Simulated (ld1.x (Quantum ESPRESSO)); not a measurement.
# Nitrogen: generating and testing an ultrasoft potential

Do these settings give a usable potential? It is generated, then checked for transferability, scattering, ghosts and hardness.

The numbers are computed with ld1.x (Quantum ESPRESSO) 7.5 (PBE, scalar-relativistic, spin-unpolarised reference atom).

## Step 1: Starting point

The settings as typed:

* element: nitrogen (N, Z = 7)
* type: ultrasoft
* frozen core: [He]
* valence charge: 5
* reference configuration: 2s2 2p3
* partial waves: 2s (bound): rcut 0.90, rcutus 0.95 bohr; 2s channel at -0.95 Ry: rcut 0.90, rcutus 0.95 bohr; 2p (bound): rcut 1.40, rcutus 1.70 bohr; 2p channel at 0.4 Ry: rcut 1.40, rcutus 1.70 bohr; 3d channel at 0.1 Ry: rcut 1.30, rcutus 1.75 bohr
* local potential: all-electron potential smoothed inside 0.75 bohr (lloc = -1)
* core correction: Bessel-smoothed model core inside 0.95 bohr
* augmentation charge: PSQ, inside the norm-conserving radii

An earlier all-electron run gives the scale for the radii.

All-electron outer shells of the reference configuration (PBE, scalar-relativistic, ld1.x):

```json
{"shell": "1s", "level (eV)": "-384.72", "outermost node (bohr)": "–", "outermost maximum (bohr)": "0.15"}
{"shell": "2s", "level (eV)": "-18.58", "outermost node (bohr)": "0.32", "outermost maximum (bohr)": "1.02"}
{"shell": "2p", "level (eV)": "-7.09", "outermost node (bohr)": "–", "outermost maximum (bohr)": "0.98"}
```

## Step 2: Generating the potential

Input file N.in:

```
 &input
   title='N', zed=7., rel=1, dft='PBE', iswitch=3,
   config='[He] 2s2 2p3 3d-2',
   nld=3, rlderiv=1.90, eminld=-3.0, emaxld=5.0, deld=0.02
 /
 &inputp
   pseudotype=3, tm=.true., lloc=-1, rcloc=0.75,
   nlcc=.true., new_core_ps=.true., rcore=0.95,
   which_augfun='PSQ', rmatch_augfun_nc=.true.,
   file_pseudopw='N.UPF', file_wfcaegen='ae.wfc', file_wfcncgen='nc.wfc', file_beta='beta', file_chi='chi', file_wfcusgen='us.wfc'
 /
5
2S  1  0   2.00   0.00  0.90  0.95  0.0
2S  1  0   0.00  -0.95  0.90  0.95  0.0
2P  2  1   3.00   0.00  1.40  1.70  0.0
2P  2  1   0.00   0.40  1.40  1.70  0.0
3D  3  2  -2.00   0.10  1.30  1.75  0.0
 &test
   configts(1)='2s2 2p3'
 /
```

Launch:

```bash
$ ld1.x < N.in > N.out
```

Output in N.out (without the banner and most projector matrices):

```text
     Program LD1 v.7.5

     !!!!!!!!!!!!!!!!!!! WARNING !!!!!!!!!!!!!!!!!!!!!!!
     Message from routine ld1_readin:
     US requires at least two energies per channel 3D
     !!!!!!!!!!!!!!!!!!!!!!!!!!!!!!!!!!!!!!!!!!!!!!!!!!!
     --------------------------- All-electron run ----------------------------

     N
     scalar relativistic calculation

     atomic number is  7.00
     dft =PBE   lsd =0 sic =0 latt =0  beta=0.20 tr2=1.0E-14
     Exchange-correlation= PBE
                           (   1   4   3   4   0   0   0)
     mesh =1085 r(mesh) =  99.89202 a.u. xmin = -7.00 dx = 0.01250
     1 Ry =  13.60569312 eV, c = 137.03599908

     n l     nl                  e(Ry)          e(Ha)          e(eV)
     1 0     1S 1( 2.00)       -28.2764       -14.1382      -384.7204
     2 0     2S 1( 2.00)        -1.3658        -0.6829       -18.5828
     2 1     2P 1( 3.00)        -0.5211        -0.2606        -7.0900

     final scf error:  5.8E-15 reached in  23 iterations

     Etot =    -108.906480 Ry,     -54.453240 Ha,   -1481.748142 eV

     Ekin =     108.686336 Ry,      54.343168 Ha,    1478.752934 eV
     Encl =    -256.222520 Ry,    -128.111260 Ha,   -3486.084983 eV
     Eh   =      51.762930 Ry,      25.881465 Ha,     704.270546 eV
     Exc  =     -13.133226 Ry,      -6.566613 Ha,    -178.686639 eV

     normalization and overlap integrals

     s(1S/1S) =  1.000000  <r> =   0.2297  <r2> =    0.0714  r(max) =   0.1483
     s(2S/2S) =  1.000000  <r> =   1.3197  <r2> =    2.1153  r(max) =   1.0167
     s(2P/2P) =  1.000000  <r> =   1.4841  <r2> =    2.9193  r(max) =   0.9793

     ------------------------ End of All-electron run ------------------------

     --------------------- Generating US pseudopotential ---------------------

      Generating local potential from pseudized AE potential:
      Matching radius rcloc =   0.7500

      Local pseudo, rcloc= 0.744 Estimated cut-off energy=    42.71 Ry

      Computing core charge for nlcc:

       r > 0.96 : true rho core
      Core charge pseudized with two Bessel functions
      Integrated core pseudo-charge :   0.08
      Wfc-us  2S rcutus= 0.955  Estimated cut-off energy=    48.04 Ry
      Wfc-us  2S rcutus= 0.955  Estimated cut-off energy=    48.70 Ry
      Wfc-us  2P rcutus= 1.697  Estimated cut-off energy=    27.21 Ry
      Wfc-us  2P rcutus= 1.697  Estimated cut-off energy=    34.47 Ry
      Wfc-us  3D rcutus= 1.740  Estimated cut-off energy=    33.58 Ry

     Q pseudized with Bessel functions
     Expected ecutrho=     400.2606 due to l1=  0   l2=  2

     ------------------- End of pseudopotential generation -------------------

     [... the all-electron block is printed once more ...]


     Computing logarithmic derivative in   1.91144
     Computing logarithmic derivative in   1.91144
     Computing the partial wave expansion
     R is outside the sphere for l=    0 j= 0.00
     R is outside the sphere for l=    0 j= 0.00
     R is outside the sphere for l=    1 j= 0.00
     R is outside the sphere for l=    1 j= 0.00
     R is outside the sphere for l=    2 j= 0.00

     ---------------------- Testing the pseudopotential ----------------------

     N
     scalar relativistic calculation

     atomic number is  7.00   valence charge is  5.00
     dft =PBE   lsd =0 sic =0 latt =0  beta=0.20 tr2=1.0E-14
     mesh =1085 r(mesh) =  99.89202 xmin = -7.00 dx = 0.01250

     n l     nl             e AE (Ry)        e PS (Ry)    De AE-PS (Ry)
     1 0     2S   1( 2.00)       -1.36581       -1.36583        0.00002
     2 1     2P   1( 3.00)       -0.52111       -0.52111        0.00000

     eps = 2.8E-17  iter =  4

     Etot =    -108.906480 Ry,     -54.453240 Ha,   -1481.748142 eV
     Etotps =   -19.361494 Ry,      -9.680747 Ha,    -263.426545 eV

     Ekin =       8.339269 Ry,       4.169635 Ha,     113.461538 eV
     Encl =     -45.224622 Ry,     -22.612311 Ha,    -615.312330 eV
     Ehrt =      16.274381 Ry,       8.137191 Ha,     221.424239 eV
     Ecxc =      -4.565026 Ry,      -2.282513 Ha,     -62.110338 eV
     (Ecc =      -0.057345 Ry,      -0.028673 Ha,      -0.780224 eV)
     Epseu=       5.814503 Ry,       2.907252 Ha,      79.110346 eV

     ---------------------- End of pseudopotential test ----------------------
```

Run time: 0.96 s. Hardware: 1 thread of Neoverse-V1, shared host. (Generation and the later configuration tests together.)

Partial waves on a coarse radial grid (AE all-electron, PS pseudo):

| r (bohr) | 2s AE | 2s PS |
| --- | --- | --- |
| 0.088 | -0.3709 | 0.1090 |
| 0.175 | -0.3373 | 0.2164 |
| 0.262 | -0.1488 | 0.3224 |
| 0.350 | 0.0837 | 0.4272 |
| 0.438 | 0.3050 | 0.5277 |
| 0.525 | 0.4914 | 0.6205 |
| 0.612 | 0.6395 | 0.7041 |
| 0.700 | 0.7506 | 0.7763 |
| 0.788 | 0.8263 | 0.8332 |
| 0.875 | 0.8715 | 0.8722 |
| 0.962 | 0.8923 | 0.8923 |
| 1.050 | 0.8938 | 0.8938 |
| 1.138 | 0.8803 | 0.8803 |
| 1.225 | 0.8560 | 0.8560 |
| 1.312 | 0.8237 | 0.8237 |
| 1.400 | 0.7857 | 0.7857 |
| 1.487 | 0.7448 | 0.7448 |
| 1.575 | 0.7015 | 0.7015 |
| 1.662 | 0.6580 | 0.6580 |
| 1.750 | 0.6143 | 0.6143 |
| 1.838 | 0.5715 | 0.5715 |
| 1.925 | 0.5305 | 0.5305 |
| 2.012 | 0.4913 | 0.4913 |
| 2.100 | 0.4535 | 0.4535 |
| 2.188 | 0.4179 | 0.4179 |
| 2.275 | 0.3848 | 0.3848 |

## Step 3: Testing the new file in other configurations

Input file N.test.in:

```
 &input
   title='N', zed=7., rel=1, dft='PBE', iswitch=2,
   config='[He] 2s2 2p3 3d-2'
 /
 &test
   file_pseudo='N.UPF', nconf=8,
   configts(1)='2s2 2p3',
   configts(2)='2s2 2p2',
   configts(3)='2s2 2p1',
   configts(4)='2s2 2p0',
   configts(5)='2s1 2p0',
   configts(6)='2s2 2p3.3',
   configts(7)='2s2 2p2.5',
   configts(8)='2s1 2p3'
 /
```

Launch:

```bash
$ ld1.x < N.test.in > N.test.out
```

N.test.out, the pseudopotential blocks:

```text
     ---------------------- Testing the pseudopotential ----------------------

     N
     scalar relativistic calculation

     atomic number is  7.00   valence charge is  5.00
     dft =PBE   lsd =0 sic =0 latt =0  beta=0.20 tr2=1.0E-14
     mesh =1085 r(mesh) =  99.89202 xmin = -7.00 dx = 0.01250

     n l     nl             e AE (Ry)        e PS (Ry)    De AE-PS (Ry)
     1 0     2S   1( 2.00)       -1.36581       -1.36583        0.00002
     2 1     2P   1( 3.00)       -0.52111       -0.52111        0.00000

     eps = 2.8E-17  iter =  4

     Etot =    -108.906480 Ry,     -54.453240 Ha,   -1481.748142 eV
     Etotps =   -19.361494 Ry,      -9.680747 Ha,    -263.426545 eV

     Ekin =       8.339269 Ry,       4.169635 Ha,     113.461538 eV
     Encl =     -45.224622 Ry,     -22.612311 Ha,    -615.312330 eV
     Ehrt =      16.274381 Ry,       8.137191 Ha,     221.424239 eV
     Ecxc =      -4.565026 Ry,      -2.282513 Ha,     -62.110338 eV
     (Ecc =      -0.057345 Ry,      -0.028673 Ha,      -0.780224 eV)
     Epseu=       5.814503 Ry,       2.907252 Ha,      79.110346 eV

     ---------------------- End of pseudopotential test ----------------------

     ---------------------- Testing the pseudopotential ----------------------

     N
     [...]
     n l     nl             e AE (Ry)        e PS (Ry)    De AE-PS (Ry)
     1 0     2S   1( 2.00)       -2.38592       -2.38354       -0.00239
     2 1     2P   1( 2.00)       -1.52057       -1.51622       -0.00435

     eps = 5.3E-15  iter =  8

     Etot =    -107.907526 Ry,     -53.953763 Ha,   -1468.156687 eV
     Etotps =   -18.364178 Ry,      -9.182089 Ha,    -249.857366 eV
     dEtot_ae =       0.998954 Ry
     dEtot_ps =       0.997316 Ry,   Delta E=       0.001637 Ry

     [...]
     ---------------------- End of pseudopotential test ----------------------

     ---------------------- Testing the pseudopotential ----------------------

     N
     [...]
     n l     nl             e AE (Ry)        e PS (Ry)    De AE-PS (Ry)
     1 0     2S   1( 2.00)       -3.61318       -3.60474       -0.00844  !
     2 1     2P   1( 1.00)       -2.75706       -2.74295       -0.01411  !

     eps = 5.3E-15  iter = 10

     Etot =    -105.786813 Ry,     -52.893407 Ha,   -1439.302915 eV
     Etotps =   -16.252241 Ry,      -8.126120 Ha,    -221.123002 eV
     dEtot_ae =       3.119667 Ry
     dEtot_ps =       3.109253 Ry,   Delta E=       0.010414 Ry

     [...]
     ---------------------- End of pseudopotential test ----------------------

     ---------------------- Testing the pseudopotential ----------------------

     N
     [...]
     n l     nl             e AE (Ry)        e PS (Ry)    De AE-PS (Ry)
     1 0     2S   1( 2.00)       -5.00709       -4.98779       -0.01930  !
     2 1     2P   1( 0.00)       -4.19522       -4.16264       -0.03258  !

     eps = 8.5E-15  iter =  8

     Etot =    -102.326325 Ry,     -51.163163 Ha,   -1392.220578 eV
     Etotps =   -12.813549 Ry,      -6.406775 Ha,    -174.337217 eV
     dEtot_ae =       6.580155 Ry
     dEtot_ps =       6.547945 Ry,   Delta E=       0.032210 Ry

     [...]
     ---------------------- End of pseudopotential test ----------------------

     ---------------------- Testing the pseudopotential ----------------------

     N
     [...]
     n l     nl             e AE (Ry)        e PS (Ry)    De AE-PS (Ry)
     1 0     2S   1( 1.00)       -6.43650       -6.40446       -0.03203  !
     2 1     2P   1( 0.00)       -5.70130       -5.64003       -0.06127  !

     eps = 1.1E-16  iter = 10

     Etot =     -96.606746 Ry,     -48.303373 Ha,   -1314.401743 eV
     Etotps =    -7.118538 Ry,      -3.559269 Ha,     -96.852648 eV
     dEtot_ae =      12.299733 Ry
     dEtot_ps =      12.242956 Ry,   Delta E=       0.056778 Ry

     [...]
     ---------------------- End of pseudopotential test ----------------------

     ---------------------- Testing the pseudopotential ----------------------

     N
     [...]
     n l     nl             e AE (Ry)        e PS (Ry)    De AE-PS (Ry)
     1 0     2S   1( 2.00)       -1.11160       -1.11163        0.00003
     2 1     2P   1( 3.30)       -0.27726       -0.27751        0.00025

     eps = 5.4E-15  iter = 10

     Etot =    -109.025475 Ry,     -54.512738 Ha,   -1483.367158 eV
     Etotps =   -19.480544 Ry,      -9.740272 Ha,    -265.046299 eV
     dEtot_ae =      -0.118996 Ry
     dEtot_ps =      -0.119050 Ry,   Delta E=       0.000054 Ry

     [...]
     ---------------------- End of pseudopotential test ----------------------

     ---------------------- Testing the pseudopotential ----------------------

     N
     [...]
     n l     nl             e AE (Ry)        e PS (Ry)    De AE-PS (Ry)
     1 0     2S   1( 2.00)       -1.84634       -1.84567       -0.00067
     2 1     2P   1( 2.50)       -0.98810       -0.98667       -0.00143

     eps = 1.6E-16  iter =  9

     Etot =    -108.532115 Ry,     -54.266058 Ha,   -1476.654655 eV
     Etotps =   -18.987409 Ry,      -9.493705 Ha,    -258.336865 eV
     dEtot_ae =       0.374364 Ry
     dEtot_ps =       0.374085 Ry,   Delta E=       0.000280 Ry

     [...]
     ---------------------- End of pseudopotential test ----------------------

     ---------------------- Testing the pseudopotential ----------------------

     N
     [...]
     n l     nl             e AE (Ry)        e PS (Ry)    De AE-PS (Ry)
     1 0     2S   1( 1.00)       -2.39419       -2.39371       -0.00047
     2 1     2P   1( 3.00)       -1.52782       -1.52613       -0.00170

     eps = 8.0E-15  iter =  8

     Etot =    -107.041641 Ry,     -53.520820 Ha,   -1456.375713 eV
     Etotps =   -17.496707 Ry,      -8.748353 Ha,    -238.054826 eV
     dEtot_ae =       1.864839 Ry
     dEtot_ps =       1.864787 Ry,   Delta E=       0.000052 Ry

     [...]
     ---------------------- End of pseudopotential test ----------------------
```

Energies count from the reference configuration 2s2 2p3; the error is all-electron less pseudo.

```tsv
valence configuration	charge	ΔE all-electron (eV)	error AE − PS (meV)
2s2 2p2	+1	13.591	+22
2s2 2p1	+2	42.445	+142
2s2 2p0	+3	89.528	+438
2s1 2p0	+4	167.346	+773
2s2 2p3.3	-0.3	-1.619	+0.7
2s2 2p2.5	+0.5	5.093	+3.8
2s1 2p3	+1	25.372	+0.7
```

## Step 4: Scattering by logarithmic derivatives

Taken from the files of the generation run. The phase is arctan(r·u′/u) with u = r·R, unwrapped, with energies in Ry. A pole is an energy at which the radial function vanishes at the test radius. The pseudo phase is shifted by a multiple of π to meet the all-electron one at the reference energy. Levels narrower than the energy grid can be missing from the poles. Left out: d, where the overlap operator is not positive , so their phases aren't trusted. The last column is the largest difference on the grid between −1 and +1 Ry.

| channel | radius (bohr) | reference (Ry) | poles AE | poles PS | window around the reference with phases within 0.05 rad (Ry) | largest difference near zero (rad) |
| --- | --- | --- | --- | --- | --- | --- |
| s | 1.91 | -1.37 | -0.45 | -0.45 | the whole range | 0.000 |
| p | 1.91 | -0.52 | 0.38 | 0.38 | the whole range | 0.000 |

Phases (rad) along the scan:

| E (Ry) | s AE | s PS | p AE | p PS |
| --- | --- | --- | --- | --- |
| -3.00 | 1.115 | 1.115 | 1.230 | 1.231 |
| -2.52 | 0.968 | 0.968 | 1.184 | 1.184 |
| -2.04 | 0.556 | 0.556 | 1.109 | 1.109 |
| -1.56 | -0.642 | -0.642 | 0.966 | 0.966 |
| -1.08 | -1.318 | -1.318 | 0.573 | 0.572 |
| -0.60 | -1.531 | -1.531 | -0.626 | -0.626 |
| -0.12 | -1.636 | -1.636 | -1.340 | -1.340 |
| 0.36 | -1.707 | -1.707 | -1.565 | -1.565 |
| 0.84 | -1.766 | -1.766 | -1.680 | -1.680 |
| 1.32 | -1.825 | -1.825 | -1.765 | -1.765 |
| 1.80 | -1.891 | -1.891 | -1.846 | -1.846 |
| 2.28 | -1.976 | -1.977 | -1.941 | -1.940 |
| 2.76 | -2.097 | -2.100 | -2.073 | -2.073 |
| 3.24 | -2.295 | -2.300 | -2.293 | -2.291 |
| 3.72 | -2.646 | -2.658 | -2.708 | -2.701 |
| 4.20 | -3.218 | -3.237 | -3.374 | -3.360 |
| 4.68 | -3.777 | -3.794 | -3.927 | -3.915 |

## Step 5: Plane-wave convergence, by spherical Bessel functions

A separate test, outside the generator: the pseudo-atom's Hamiltonian at the reference potential is diagonalised in spherical Bessel functions j_l(qr) that vanish at 20 bohr, with q² up to the cutoff.

No cutoffs are read. The overlap operator is not positive in d (lowest eigenvalue -16.346), so the test is not defined there. The ghost test is not conclusive.

## Step 6: Summary of results

| quantity | value |
| --- | --- |
| cutoffs | not determined |
| bound ghosts | not determined |
| largest test error (AE − PS) | +773 meV, for 2s1 2p0 |
| largest phase difference near zero energy, channels read | 0.000 rad |
| lowest eigenvalue of the overlap (Bessel basis) | -16.346 (d) |
| density cutoff estimated by the generator | 400 Ry |

The overlap operator is not positive definite in d, so a plane-wave run would break down once the basis is large enough. The worst unpolarised test, 2s1 2p0, is off by 773 meV on 167.3 eV; by total energies transferability rates as poor. That test lies far up in energy; among those under 40 eV, nearer to bonding, the largest error is 22 meV. No cutoffs are read. Ghosts could not be judged. Near zero energy the phases of the channels with partial waves that could be evaluated agree within 0.001 rad. All of this concerns the isolated atom, not yet a solid.
